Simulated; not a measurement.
**ZrGe3O8: the cell at several levels of theory**

Cell and atoms of ZrGe3O8 (rutile host) are relaxed in turn with PBE, r2SCAN and PBEsol. This is a trial cell built on a prototype, not taken from a measured structure, and it needn't be the compound's ground state.

The runs shown are made with an electronic-structure code. PAW datasets, plane waves, zero pressure. These are computed values for a spin-unpolarised cell that may be hypothetical; none is a measurement.

### 1 The structure to begin with

This is the cell as the run starts from it, not yet at rest; its lengths are not the crystal's.

Space group Cmmm (No. 65), orthorhombic; conventional cell a = 6.642 Å, b = 6.642 Å, c = 6.323 Å, 11.62 Å³ an atom. Around Ge lie 6 O at 2.03–2.04 Å; around O lie 3 Ge at 2.03–2.04 Å; around O lie 2 Ge at 2.03–2.04 Å and 1 Zr at 2.04 Å; around Zr lie 6 O at 2.03–2.04 Å.

As a file:

```
Ge O Zr
1.0
     3.32099   -3.32099    0.00000
     3.32099    3.32099    0.00000
     0.00000    0.00000    6.32315
Ge O Zr
3 8 1
Direct
  0.50000 0.50000 0.00000
  0.00000 0.00000 0.75000
  0.00000 0.00000 0.25000
  0.19403 0.19403 0.00000
  0.80597 0.80597 0.00000
  0.69403 0.30597 0.75000
  0.30597 0.69403 0.75000
  0.19403 0.19403 0.50000
  0.80597 0.80597 0.50000
  0.69403 0.30597 0.25000
  0.30597 0.69403 0.25000
  0.50000 0.50000 0.50000
```

### 2 Relaxing with PBE

Contents of input.yaml:

```yaml
crystal:
  lattice:
    - [3.32099383, -3.32099383, 0.0]
    - [3.32099383, 3.32099383, 0.0]
    - [0.0, 0.0, 6.32314841]
  atoms:
    - { symbol: Ge, position: [0.5, 0.5, 0.0] }
    - { symbol: Ge, position: [0.0, 0.0, 0.75] }
    - { symbol: O, position: [0.1940277, 0.1940277, 0.0] }
    - { symbol: O, position: [0.8059723, 0.8059723, 0.0] }
    - { symbol: O, position: [0.6940277, 0.3059723, 0.75] }
    - { symbol: O, position: [0.3059723, 0.6940277, 0.75] }
    - { symbol: Zr, position: [0.5, 0.5, 0.5] }
    - { symbol: Ge, position: [0.0, 0.0, 0.25] }
    - { symbol: O, position: [0.1940277, 0.1940277, 0.5] }
    - { symbol: O, position: [0.8059723, 0.8059723, 0.5] }
    - { symbol: O, position: [0.6940277, 0.3059723, 0.25] }
    - { symbol: O, position: [0.3059723, 0.6940277, 0.25] }
kpoints:
  mp_grid: { grid: [6, 6, 4] }
hamiltonian:
  xc: pbe
scf:
  occupations: { method: fermi_dirac, width: 0.02 }
relax:
  f_tol: 0.005
  cell: {}
```

The log of the run:

```text
Engine: dft, x86_64-unknown-linux-gnu
Pseudopotentials: kind: paw
Pseudopotential: Ge, paw, valence charge 14, recommended cutoff 420 eV (normal), Ge.paw
Pseudopotential: O, paw, valence charge 6, recommended cutoff 420 eV (normal), O.paw
Pseudopotential: Zr, paw, valence charge 12, recommended cutoff 420 eV (normal), Zr.paw
Functional definition: PBE
  parameter kappa = 0.804
  parameter beta = 0.06672455060314922
  exchange = pbe_x(kappa = kappa, mu = beta*pi^2/3)
  correlation = pbe_c(beta = beta)
Crystal: 12 atoms, lattice volume = 139.476 Å³
Basis set: ecut = 420 eV, 2741 PW (Γ), exchange–correlation on 64×64×90 points (8 copies of the dense FFT grid, shifted against one another)
Bands: 63, of which v1, the nominal top of the filled ones, is band 51 counted from 1 (50 counted from 0)
Symmetry: 8 space group operations
Space group: Cmmm (ITA 65), of the structure as read, at distance tolerance 5.2e-5 Å
k-points: 39 of 144
Non-local potential: Ge, projectors of the file, l = 0: 2, l = 1: 2, l = 2: 3, l = 3: 1
Non-local potential: O, projectors of the file, l = 0: 2, l = 1: 2, l = 2: 1
Non-local potential: Zr, projectors of the file, l = 0: 3, l = 1: 2, l = 2: 2, l = 3: 2
PAW form: soft (Blöchl's): semilocal exchange-correlation on the pseudo side does not see the compensation charge
PAW one-centre angular grid: Ge, 590 points (default); XC on 64 Gauss nodes
PAW one-centre angular grid: O, 110 points (default); XC on 64 Gauss nodes
PAW one-centre angular grid: Zr, 590 points (default); XC on 64 Gauss nodes
Initial density: superposition of atomic densities (neutral atoms: chi_scale 0, normalization atom), corrected by the library's trained network
Initial wavefunctions: pseudopotential atomic-orbital guess
Functional: x = pbe(κ = 0.804, μ = 0.2195149727645171), c = pbe(β = 0.06672455060314922)
SCF iter   1: F=—  HF=-21610.540976 eV  |F-HF|=—  |Δ(HF+E_count)|=         —  Δρ=3.59e-3  dr2=1.03e-2  ethr=1.77e-3  ⟨swp⟩=6.1  Hψ=9676  notcnv=0  defer=12
preconditioner: auto → Resta (q_TF=auto, 2.590 Å⁻¹)  ε∞=3.7  [insulator: Δε(μ)=0.660 eV  Ē_g=19.258 eV  σ=0.020 eV  W_gap=1.00  n_scr=36 (ndim 8)  ℏωp=31.4 eV  f_vac=0.031  D(μ)=0.00/eV (n_scr^D=0)  ε∞_Penn≈3.7]
SCF iter   2: F=—  HF=-21610.540966 eV  |F-HF|=—  |Δ(HF+E_count)|=   1.01e-5  Δρ=1.95e-3  dr2=2.70e-3  ethr=1.01e-5  ⟨swp⟩=2.0  Hψ=5070  notcnv=0  defer=231
SCF iter   3: F=—  HF=-21610.541565 eV  |F-HF|=—  |Δ(HF+E_count)|=   6.00e-4  Δρ=9.08e-4  dr2=8.59e-4  ethr=2.65e-6  ⟨swp⟩=2.0  Hψ=3297  notcnv=0  defer=231
SCF iter   4: F=—  HF=-21610.541758 eV  |F-HF|=—  |Δ(HF+E_count)|=   1.92e-4  Δρ=2.37e-4  dr2=6.48e-5  ethr=8.42e-7  ⟨swp⟩=2.0  Hψ=4212  notcnv=0  defer=231
SCF iter   5: F=—  HF=-21610.541966 eV  |F-HF|=—  |Δ(HF+E_count)|=   2.09e-4  Δρ=1.20e-4  dr2=1.46e-5  ethr=6.36e-8  ⟨swp⟩=2.0  Hψ=3431  notcnv=0  defer=231
SCF iter   6: F=—  HF=-21610.541971 eV  |F-HF|=—  |Δ(HF+E_count)|=   4.14e-6  Δρ=4.50e-5  dr2=2.51e-6  ethr=1.43e-8  ⟨swp⟩=2.0  Hψ=3092  notcnv=0  defer=231
SCF iter   7: F=—  HF=-21610.541971 eV  |F-HF|=—  |Δ(HF+E_count)|=   3.29e-7  Δρ=1.13e-5  dr2=1.76e-7  ethr=2.46e-9  ⟨swp⟩=2.0  Hψ=3364  notcnv=0  defer=231
SCF iter   8: F=-21610.541971 eV  HF=-21610.541971 eV  |F-HF|=1.45e-8  |Δ(HF+E_count)|=   2.06e-7  Δρ=3.26e-6  dr2=1.65e-8  ethr=9.80e-11  ⟨swp⟩=4.0  Hψ=7581  notcnv=0
SCF 1 converged in 8 iterations: F = -21610.541971 eV  dr2 = 1.65e-8
relax step   1: F+E_penalty+E_count = -21610.54197109 eV  Δ(F+E_penalty+E_count) = +0.000e0 eV  max|allowed force component| = 2.948e0 eV/Å  Δτ_max = 0.0000 Å  P = -12.091 GPa  Ω = 139.476 Å³  (8 SCF iters, dr2 threshold 1.00e-7 eV, accepted)
Crystal: 12 atoms, lattice volume = 132.906 Å³
Basis set: ecut = 420 eV, 2581 PW (Γ), exchange–correlation on 64×64×90 points (8 copies of the dense FFT grid, shifted against one another)
Initial density: handed on by an earlier stage of this run
Initial wavefunctions: those handed on with the density
iter 1 solved again at ethr=3.12e-4 eV; its pass at ethr=3.10e-3 eV (dr2=3.18e-1 eV) is discarded
SCF iter   1: F=—  HF=-21611.858972 eV  |F-HF|=—  |Δ(HF+E_count)|=         —  Δρ=1.96e-2  dr2=3.18e-1  ethr=3.12e-4  ⟨swp⟩=2.6  Hψ=12224  notcnv=0
preconditioner: auto → Resta (q_TF=auto, 2.611 Å⁻¹)  ε∞=3.7  [insulator: Δε(μ)=1.157 eV  Ē_g=19.745 eV  σ=0.020 eV  W_gap=1.00  n_scr=36 (ndim 8)  ℏωp=32.2 eV  f_vac=0.023  D(μ)=0.00/eV (n_scr^D=0)  ε∞_Penn≈3.7]
SCF iter   2: F=—  HF=-21611.790023 eV  |F-HF|=—  |Δ(HF+E_count)|=   6.89e-2  Δρ=7.25e-3  dr2=2.19e-2  ethr=3.12e-4  ⟨swp⟩=2.6  Hψ=3976  notcnv=0  defer=114
SCF iter   3: F=—  HF=-21611.790999 eV  |F-HF|=—  |Δ(HF+E_count)|=   9.76e-4  Δρ=3.59e-3  dr2=5.96e-3  ethr=2.15e-5  ⟨swp⟩=2.5  Hψ=4003  notcnv=0  defer=234
SCF iter   4: F=—  HF=-21611.792435 eV  |F-HF|=—  |Δ(HF+E_count)|=   1.44e-3  Δρ=9.65e-4  dr2=9.57e-4  ethr=5.85e-6  ⟨swp⟩=2.0  Hψ=4083  notcnv=0  defer=234
SCF iter   5: F=—  HF=-21611.792795 eV  |F-HF|=—  |Δ(HF+E_count)|=   3.59e-4  Δρ=3.01e-4  dr2=1.16e-4  ethr=9.38e-7  ⟨swp⟩=2.0  Hψ=3871  notcnv=0  defer=234
SCF iter   6: F=—  HF=-21611.792817 eV  |F-HF|=—  |Δ(HF+E_count)|=   2.27e-5  Δρ=1.24e-4  dr2=1.76e-5  ethr=1.14e-7  ⟨swp⟩=2.0  Hψ=3774  notcnv=0  defer=234
SCF iter   7: F=—  HF=-21611.792819 eV  |F-HF|=—  |Δ(HF+E_count)|=   1.63e-6  Δρ=3.76e-5  dr2=1.71e-6  ethr=1.72e-8  ⟨swp⟩=2.0  Hψ=4056  notcnv=0  defer=234
SCF iter   8: F=-21611.792821 eV  HF=-21611.792821 eV  |F-HF|=1.91e-7  |Δ(HF+E_count)|=   1.71e-6  Δρ=1.94e-5  dr2=4.37e-7  ethr=1.18e-9  ⟨swp⟩=4.0  Hψ=7495  notcnv=0
SCF 2 converged in 8 iterations: F = -21611.792821 eV  dr2 = 4.37e-7
relax step   2: F+E_penalty+E_count = -21611.79282061 eV  Δ(F+E_penalty+E_count) = -1.251e0 eV  max|allowed force component| = 7.131e-1 eV/Å  Δτ_max = 0.0941 Å  P = -8.096 GPa  Ω = 132.906 Å³  energy of the carried Pulay correction = +2.992e-2 eV  (8 SCF iters, dr2 threshold 1.20e-6 eV, accepted)
Crystal: 12 atoms, lattice volume = 126.264 Å³
Basis set: ecut = 420 eV, 2469 PW (Γ), exchange–correlation on 64×64×90 points (8 copies of the dense FFT grid, shifted against one another)
iter 1 solved again at ethr=1.46e-4 eV; its pass at ethr=3.10e-3 eV (dr2=1.49e-1 eV) is discarded
SCF iter   1: F=—  HF=-21612.068598 eV  |F-HF|=—  |Δ(HF+E_count)|=         —  Δρ=1.30e-2  dr2=1.48e-1  ethr=1.46e-4  ⟨swp⟩=2.8  Hψ=11259  notcnv=0
preconditioner: auto → Resta (q_TF=auto, 2.633 Å⁻¹)  ε∞=3.7  [insulator: Δε(μ)=1.714 eV  Ē_g=20.100 eV  σ=0.020 eV  W_gap=1.00  n_scr=36 (ndim 8)  ℏωp=33.0 eV  f_vac=0.012  D(μ)=0.00/eV (n_scr^D=0)  ε∞_Penn≈3.7]
SCF iter   2: F=—  HF=-21612.031810 eV  |F-HF|=—  |Δ(HF+E_count)|=   3.68e-2  Δρ=4.12e-3  dr2=1.32e-2  ethr=1.45e-4  ⟨swp⟩=2.3  Hψ=4042  notcnv=0
SCF iter   3: F=—  HF=-21612.031018 eV  |F-HF|=—  |Δ(HF+E_count)|=   7.92e-4  Δρ=2.16e-3  dr2=4.06e-3  ethr=1.30e-5  ⟨swp⟩=2.7  Hψ=4529  notcnv=0
SCF iter   4: F=—  HF=-21612.031311 eV  |F-HF|=—  |Δ(HF+E_count)|=   2.93e-4  Δρ=8.49e-4  dr2=8.15e-4  ethr=3.98e-6  ⟨swp⟩=2.0  Hψ=4197  notcnv=0
SCF iter   5: F=—  HF=-21612.031433 eV  |F-HF|=—  |Δ(HF+E_count)|=   1.22e-4  Δρ=2.40e-4  dr2=5.66e-5  ethr=7.99e-7  ⟨swp⟩=2.0  Hψ=4081  notcnv=0
SCF iter   6: F=—  HF=-21612.031468 eV  |F-HF|=—  |Δ(HF+E_count)|=   3.53e-5  Δρ=1.04e-4  dr2=1.01e-5  ethr=5.55e-8  ⟨swp⟩=2.0  Hψ=4270  notcnv=0
SCF iter   7: F=-21612.031471 eV  HF=-21612.031470 eV  |F-HF|=9.75e-7  |Δ(HF+E_count)|=   1.98e-6  Δρ=3.10e-5  dr2=9.35e-7  ethr=1.18e-9  ⟨swp⟩=3.0  Hψ=10788  notcnv=0
SCF 3 converged in 7 iterations: F = -21612.031471 eV  dr2 = 9.35e-7
relax step   3: F+E_penalty+E_count = -21612.03147134 eV  Δ(F+E_penalty+E_count) = -2.387e-1 eV  max|allowed force component| = 3.135e-1 eV/Å  Δτ_max = 0.0397 Å  P = +1.884 GPa  Ω = 126.264 Å³  energy of the carried Pulay correction = +6.168e-2 eV  (7 SCF iters, dr2 threshold 1.20e-6 eV, accepted)
[... 11 lines left out ...]
relax step   4: F+E_penalty+E_count = -21612.04106031 eV  Δ(F+E_penalty+E_count) = -9.589e-3 eV  max|allowed force component| = 9.352e-2 eV/Å  Δτ_max = 0.0086 Å  P = -0.098 GPa  Ω = 127.552 Å³  energy of the carried Pulay correction = +5.540e-2 eV  (6 SCF iters, dr2 threshold 1.20e-6 eV, accepted)
[... 10 lines left out ...]
relax step   5: F+E_penalty+E_count = -21612.04216972 eV  Δ(F+E_penalty+E_count) = -1.109e-3 eV  max|allowed force component| = 2.669e-2 eV/Å  Δτ_max = 0.0054 Å  P = +0.047 GPa  Ω = 127.563 Å³  energy of the carried Pulay correction = +5.535e-2 eV  (5 SCF iters, dr2 threshold 5.47e-7 eV, accepted)
[... 9 lines left out ...]
relax step   6: F+E_penalty+E_count = -21612.04200694 eV  Δ(F+E_penalty+E_count) = +1.628e-4 eV  max|allowed force component| = 3.830e-3 eV/Å  Δτ_max = 0.0010 Å  P = -0.002 GPa  Ω = 127.613 Å³  energy of the carried Pulay correction = +5.510e-2 eV  (5 SCF iters, dr2 threshold 4.45e-8 eV, accepted)
[... 11 lines left out ...]
relax step   7: F+E_penalty+E_count = -21612.00946503 eV  Δ(F+E_penalty+E_count) = +3.254e-2 eV  max|allowed force component| = 2.824e-3 eV/Å  Δτ_max = 0.0000 Å  P = -0.493 GPa  Ω = 127.613 Å³  stress off target by 6.07e-1 GPa  SCF on the basis re-selected at this cell (its energy is not comparable with the rows above)  (7 SCF iters)
[... 11 lines left out ...]
relax step   8: F+E_penalty+E_count = -21612.01143485 eV  Δ(F+E_penalty+E_count) = -1.970e-3 eV  max|allowed force component| = 7.734e-3 eV/Å  Δτ_max = 0.0011 Å  P = +0.022 GPa  Ω = 127.297 Å³  energy of the carried Pulay correction = +1.500e-3 eV  (5 SCF iters, dr2 threshold 9.20e-7 eV, accepted)
[... 9 lines left out ...]
relax step   9: F+E_penalty+E_count = -21612.01139303 eV  Δ(F+E_penalty+E_count) = +4.182e-5 eV  max|allowed force component| = 1.978e-3 eV/Å  Δτ_max = 0.0004 Å  P = +0.002 GPa  Ω = 127.308 Å³  energy of the carried Pulay correction = +1.451e-3 eV  (5 SCF iters, dr2 threshold 3.74e-9 eV, accepted)
iter 1 solved again at ethr=1.79e-8 eV; its pass at ethr=3.10e-3 eV (dr2=1.83e-5 eV) is discarded
SCF iter   1: F=—  HF=-21612.009120 eV  |F-HF|=—  |Δ(HF+E_count)|=         —  Δρ=2.57e-5  dr2=1.25e-7  ethr=1.79e-8  ⟨swp⟩=3.7  Hψ=16862  notcnv=0
preconditioner: auto → Resta (q_TF=auto, 2.629 Å⁻¹)  ε∞=3.7  [insulator: Δε(μ)=1.612 eV  Ē_g=20.003 eV  σ=0.020 eV  W_gap=1.00  n_scr=36 (ndim 8)  ℏωp=32.9 eV  f_vac=0.022  D(μ)=0.00/eV (n_scr^D=0)  ε∞_Penn≈3.7]
SCF iter   2: F=—  HF=-21612.009726 eV  |F-HF|=—  |Δ(HF+E_count)|=   6.06e-4  Δρ=1.27e-5  dr2=3.94e-8  ethr=1.22e-10  ⟨swp⟩=2.1  Hψ=4381  notcnv=0
SCF iter   3: F=—  HF=-21612.009726 eV  |F-HF|=—  |Δ(HF+E_count)|=   5.23e-8  Δρ=5.20e-6  dr2=4.90e-9  ethr=3.86e-11  ⟨swp⟩=2.2  Hψ=3249  notcnv=0
SCF iter   4: F=—  HF=-21612.009726 eV  |F-HF|=—  |Δ(HF+E_count)|=   1.08e-8  Δρ=7.42e-7  dr2=5.10e-10  ethr=4.80e-12  ⟨swp⟩=2.0  Hψ=3705  notcnv=0
SCF iter   5: F=-21612.009726 eV  HF=-21612.009726 eV  |F-HF|=1.09e-11  |Δ(HF+E_count)|=  7.28e-11  Δρ=2.04e-7  dr2=3.66e-11  ethr=1.00e-12  ⟨swp⟩=6.2  Hψ=8489  notcnv=0
SCF 10 converged in 5 iterations: F = -21612.009726 eV  dr2 = 3.66e-11
relax step  10: F+E_penalty+E_count = -21612.00972627 eV  Δ(F+E_penalty+E_count) = +1.667e-3 eV  max|allowed force component| = 1.965e-3 eV/Å  Δτ_max = 0.0000 Å  P = -0.011 GPa  Ω = 127.308 Å³  stress off target by 1.45e-2 GPa  SCF on the basis re-selected at this cell (its energy is not comparable with the rows above)  (5 SCF iters)
basis re-selected at this cell: Δ(F+E_penalty+E_count) = +1.667e-3 eV, ΔP = -0.013 GPa vs the last step (what re-selecting the basis moved, of the pressure what is left beyond the Pulay correction that the steps carried, after the strain that the cell walked since its last selection, with what the two solves' SCF thresholds leave and, on support functions, any second-order correction that the steps lacked; it is no measure of the basis error at this ecutwfc). This SCF's stress stands 1.45e-2 GPa from its target on what of the cell is left free (relax.cell.stress_tol is 5.00e-2 GPa) and its largest allowed force component is 1.96e-3 eV/Å (relax.f_tol is 5.00e-3 eV/Å): within both
SCF converged after 5 iterations
Free energy (F): -21612.009726 eV
Harris-Foulkes:  -21612.009726 eV  (|F-HF|=1.09e-11)
Internal energy: -21612.009726 eV  (E = F + TS)
E sigma→0 (E₀):  -21612.009726 eV
Fermi energy:    10.195752 eV
--- Per-component energies (eV) ---
  E_band       = -472.952059
  E_kinetic    = 2077.997976
  E_local      = -10018.609766  (includes V_loc(G=0)·N_el)
  E_nonlocal   = 1735.031272
  E_hartree    = 4104.691686
  E_xc         = -976.364921
  E_vxc        = -1136.549073  (∫ρ·V_xc dr)
  E_paw        = -10299.968376  (= ΣΔE_a)
  E_vpaw       = -1340.227013  (= ΣTr[D̂ρ^β])
  E_aug_tail   = 0.021251  (compensation charges beyond the density's cutoff)
  E_ewald      = -8234.808848
  E_smearing   = -0.000000  (= −TS)
  E_closure    = -0.000000  (closes the sum)
  Σ components = -21612.009726   (vs F -21612.009726, Δ=0.00e0)
--- Forces (eV/Å), atoms counted from 1 ---
  atom   1  Ge     0.00000000     0.00000000     0.00000000
  atom   2  Ge    -0.00000000    -0.00000000     0.00196457
  atom   3  O      0.00186475    -0.00000000    -0.00000000
  atom   4  O     -0.00186475     0.00000000     0.00000000
  atom   5  O      0.00000000     0.00015414     0.00009469
  atom   6  O     -0.00000000    -0.00015414     0.00009469
  atom   7  Zr     0.00000000     0.00000000     0.00000000
  atom   8  Ge     0.00000000     0.00000000    -0.00196457
  atom   9  O     -0.00159192     0.00000000     0.00000000
  atom  10  O      0.00159192    -0.00000000    -0.00000000
  atom  11  O      0.00000000     0.00015414    -0.00009469
  atom  12  O     -0.00000000    -0.00015414    -0.00009469
  max |Σ_I F_I| component: 3.47e-18 eV/Å
--- Stress (GPa, compression-positive) ---
       -0.008974      -0.000000       0.000000
       -0.000000      -0.008268      -0.000000
        0.000000      -0.000000      -0.014544
  P = ⅓ Tr σ = -0.0106 GPa (-0.106 kbar)
--- Band table (eV; the first three rows and the last of 39) ---
  k-point 0: bands = ["-38.5432", "-17.0521", "-16.8186", "-16.7085", "-15.0540", "-15.0249", "-14.9728", "-14.9168", "-14.8747", "-14.8452", "-14.8096", "-14.7945", "-14.7898", "-14.7828", "-14.7448", "-14.7404", "-14.7355", "-14.7026", "-14.7000", "-10.4109", "-8.7134", "-8.0008", "-7.9565", "-7.8365", "-7.7665", "-7.4552", "-6.8106", "-0.3426", "0.7217", "3.5097", "4.0094", "4.2126", "4.3617", "4.8762", "4.9819", "5.0868", "5.0913", "5.7847", "5.8013", "5.8519", "6.5599", "7.0822", "7.2448", "7.2797", "7.5412", "7.8555", "8.0366", "8.0583", "8.6480", "8.8336", "9.3897", "11.0016", "12.3685", "14.4342", "14.4396", "14.7153", "15.5308", "16.2472", "17.3929", "18.2628", "18.3298", "19.2576", "19.3601"]
  k-point 1: bands = ["-38.5432", "-17.0682", "-16.8222", "-16.7086", "-15.0315", "-15.0157", "-14.9495", "-14.9094", "-14.8821", "-14.8460", "-14.8187", "-14.8014", "-14.7898", "-14.7777", "-14.7442", "-14.7411", "-14.7307", "-14.7199", "-14.7046", "-10.2333", "-9.0548", "-8.2639", "-8.0381", "-7.6834", "-7.5133", "-7.2550", "-6.9110", "-0.4884", "1.0299", "3.5078", "4.1895", "4.5153", "4.5845", "4.6630", "4.8055", "4.9435", "5.0505", "5.2384", "5.5390", "6.3997", "6.4347", "6.8067", "6.9640", "7.2824", "7.4631", "8.0644", "8.0841", "8.1352", "8.6280", "8.7207", "9.2739", "11.7445", "12.6412", "14.3919", "14.4289", "14.6667", "16.1025", "16.3194", "17.3274", "17.4399", "18.7960", "19.2308", "19.3522"]
  k-point 2: bands = ["-38.5431", "-17.0840", "-16.8258", "-16.7088", "-15.0065", "-15.0047", "-14.9149", "-14.9060", "-14.8809", "-14.8701", "-14.8402", "-14.7919", "-14.7897", "-14.7603", "-14.7513", "-14.7429", "-14.7424", "-14.7228", "-14.7125", "-9.8737", "-9.5487", "-8.4092", "-8.0405", "-7.5716", "-7.3521", "-7.1203", "-7.0399", "-0.5889", "1.3203", "3.8488", "3.8608", "4.3806", "4.5384", "4.7239", "4.8686", "5.0317", "5.2166", "5.4982", "5.5430", "5.7466", "5.8872", "6.6187", "6.8631", "7.3435", "7.4350", "8.1052", "8.3515", "8.5389", "8.5768", "8.5773", "9.0492", "12.5642", "12.8519", "14.3515", "14.4179", "14.4240", "16.1184", "17.0667", "17.1682", "17.8017", "18.2670", "18.6704", "18.8906"]
  k-point 38: bands = ["-38.5424", "-17.0778", "-16.8395", "-16.7296", "-15.0077", "-14.9698", "-14.9204", "-14.9172", "-14.9075", "-14.8702", "-14.8398", "-14.7979", "-14.7862", "-14.7614", "-14.7513", "-14.7426", "-14.7413", "-14.7232", "-14.7123", "-9.2977", "-8.8241", "-8.5423", "-8.3653", "-8.0842", "-7.7287", "-7.4601", "-7.1230", "0.8063", "0.9234", "2.0832", "3.9184", "3.9236", "4.3944", "4.7277", "4.8173", "4.8224", "5.4978", "5.5549", "5.5627", "6.7261", "6.9527", "7.2747", "7.7274", "7.8626", "7.9384", "7.9809", "8.0880", "8.0923", "8.2906", "8.4682", "8.5315", "12.8048", "13.7431", "13.8802", "14.1381", "14.2050", "14.5922", "17.4408", "18.0137", "18.3070", "18.8909", "19.3580", "19.6209"]
--- Relaxed structure (8 steps of the walk, 8 accepted, 2 SCFs on fresh bases) ---
  F+E_penalty+E_count = -21612.00972627 eV   max|allowed force component| = 1.965e-3 eV/Å   (the final SCF, on the basis selected at the relaxed cell)
  cell:  # Å, volume = 127.3082 Å³
    - [3.2845255247820404, -3.2129322775144646, 0.0]
    - [3.2845255247820404, 3.2129322775144646, 0.0]
    - [0.0, 0.0, 6.03187152721427]
  atoms:
    - { symbol: Ge, position: [0.49999999999999994, 0.49999999999999994, -1.8182493580596459e-19] }
    - { symbol: Ge, position: [1.2990753267017972e-19, -4.4209369756867436e-20, 0.7579611805741269] }
    - { symbol: O, position: [0.19459863857291898, 0.19459863857291898, -1.8182493580596459e-19] }
    - { symbol: O, position: [0.805401361427081, 0.805401361427081, -1.8182493580596459e-19] }
    - { symbol: O, position: [0.7004441029928922, 0.2995558970071077, 0.7678394263621927] }
    - { symbol: O, position: [0.2995558970071077, 0.7004441029928922, 0.7678394263621927] }
    - { symbol: Zr, position: [0.49999999999999994, 0.49999999999999994, 0.5] }
    - { symbol: Ge, position: [1.2990753267017972e-19, -4.4209369756867436e-20, 0.24203881942587296] }
    - { symbol: O, position: [0.18066192638541465, 0.18066192638541465, 0.5] }
    - { symbol: O, position: [0.8193380736145852, 0.8193380736145852, 0.5] }
    - { symbol: O, position: [0.7004441029928922, 0.2995558970071077, 0.23216057363780737] }
    - { symbol: O, position: [0.2995558970071077, 0.7004441029928922, 0.23216057363780737] }
```

It took 31 s on 1 × NVIDIA H100 80GB HBM3 with 2 threads of AMD EPYC 7R13 (Zen 3), shared host; peak host memory 1.1 GiB.

The path of the relaxation:

| step | energy change (meV/atom) | largest force (eV/Å) | pressure (GPa) | volume (Å³/atom) |
| --- | --- | --- | --- | --- |
| 1 | 0.0 | 2.9476 | -12.09 | 11.623 |
| 2 | -104.2 | 0.7131 | -8.10 | 11.076 |
| 3 | -124.1 | 0.3135 | 1.88 | 10.522 |
| 4 | -124.9 | 0.0935 | -0.10 | 10.629 |
| 5 | -125.0 | 0.0267 | 0.05 | 10.630 |
| 6 | -125.0 | 0.0038 | 0.00 | 10.634 |
| 7 | -122.3 | 0.0028 | -0.49 | 10.634 |
| 8 | -122.5 | 0.0077 | 0.02 | 10.608 |
| 9 | -122.5 | 0.0020 | 0.00 | 10.609 |
| 10 | -122.3 | 0.0020 | -0.01 | 10.609 |

Steps 7, 10 solve the same cell on a plane-wave basis chosen anew, so the energy can jump there without a move.

The table lists every geometry solved, with passes on a fresh basis, whose energies don't compare exactly with the rows above.

|  | before | after | change |
| --- | --- | --- | --- |
| a (Å) | 6.642 | 6.426 | -3.25 % |
| b (Å) | 6.642 | 6.569 | -1.10 % |
| c (Å) | 6.323 | 6.032 | -4.61 % |
| volume (Å³/atom) | 11.623 | 10.609 | -8.72 % |
| shortest distance (Å) | 2.032 | 1.903 | -6.38 % |
| space group | Cmmm | Cmmm | same |

(Continued in part 2 of 3.)
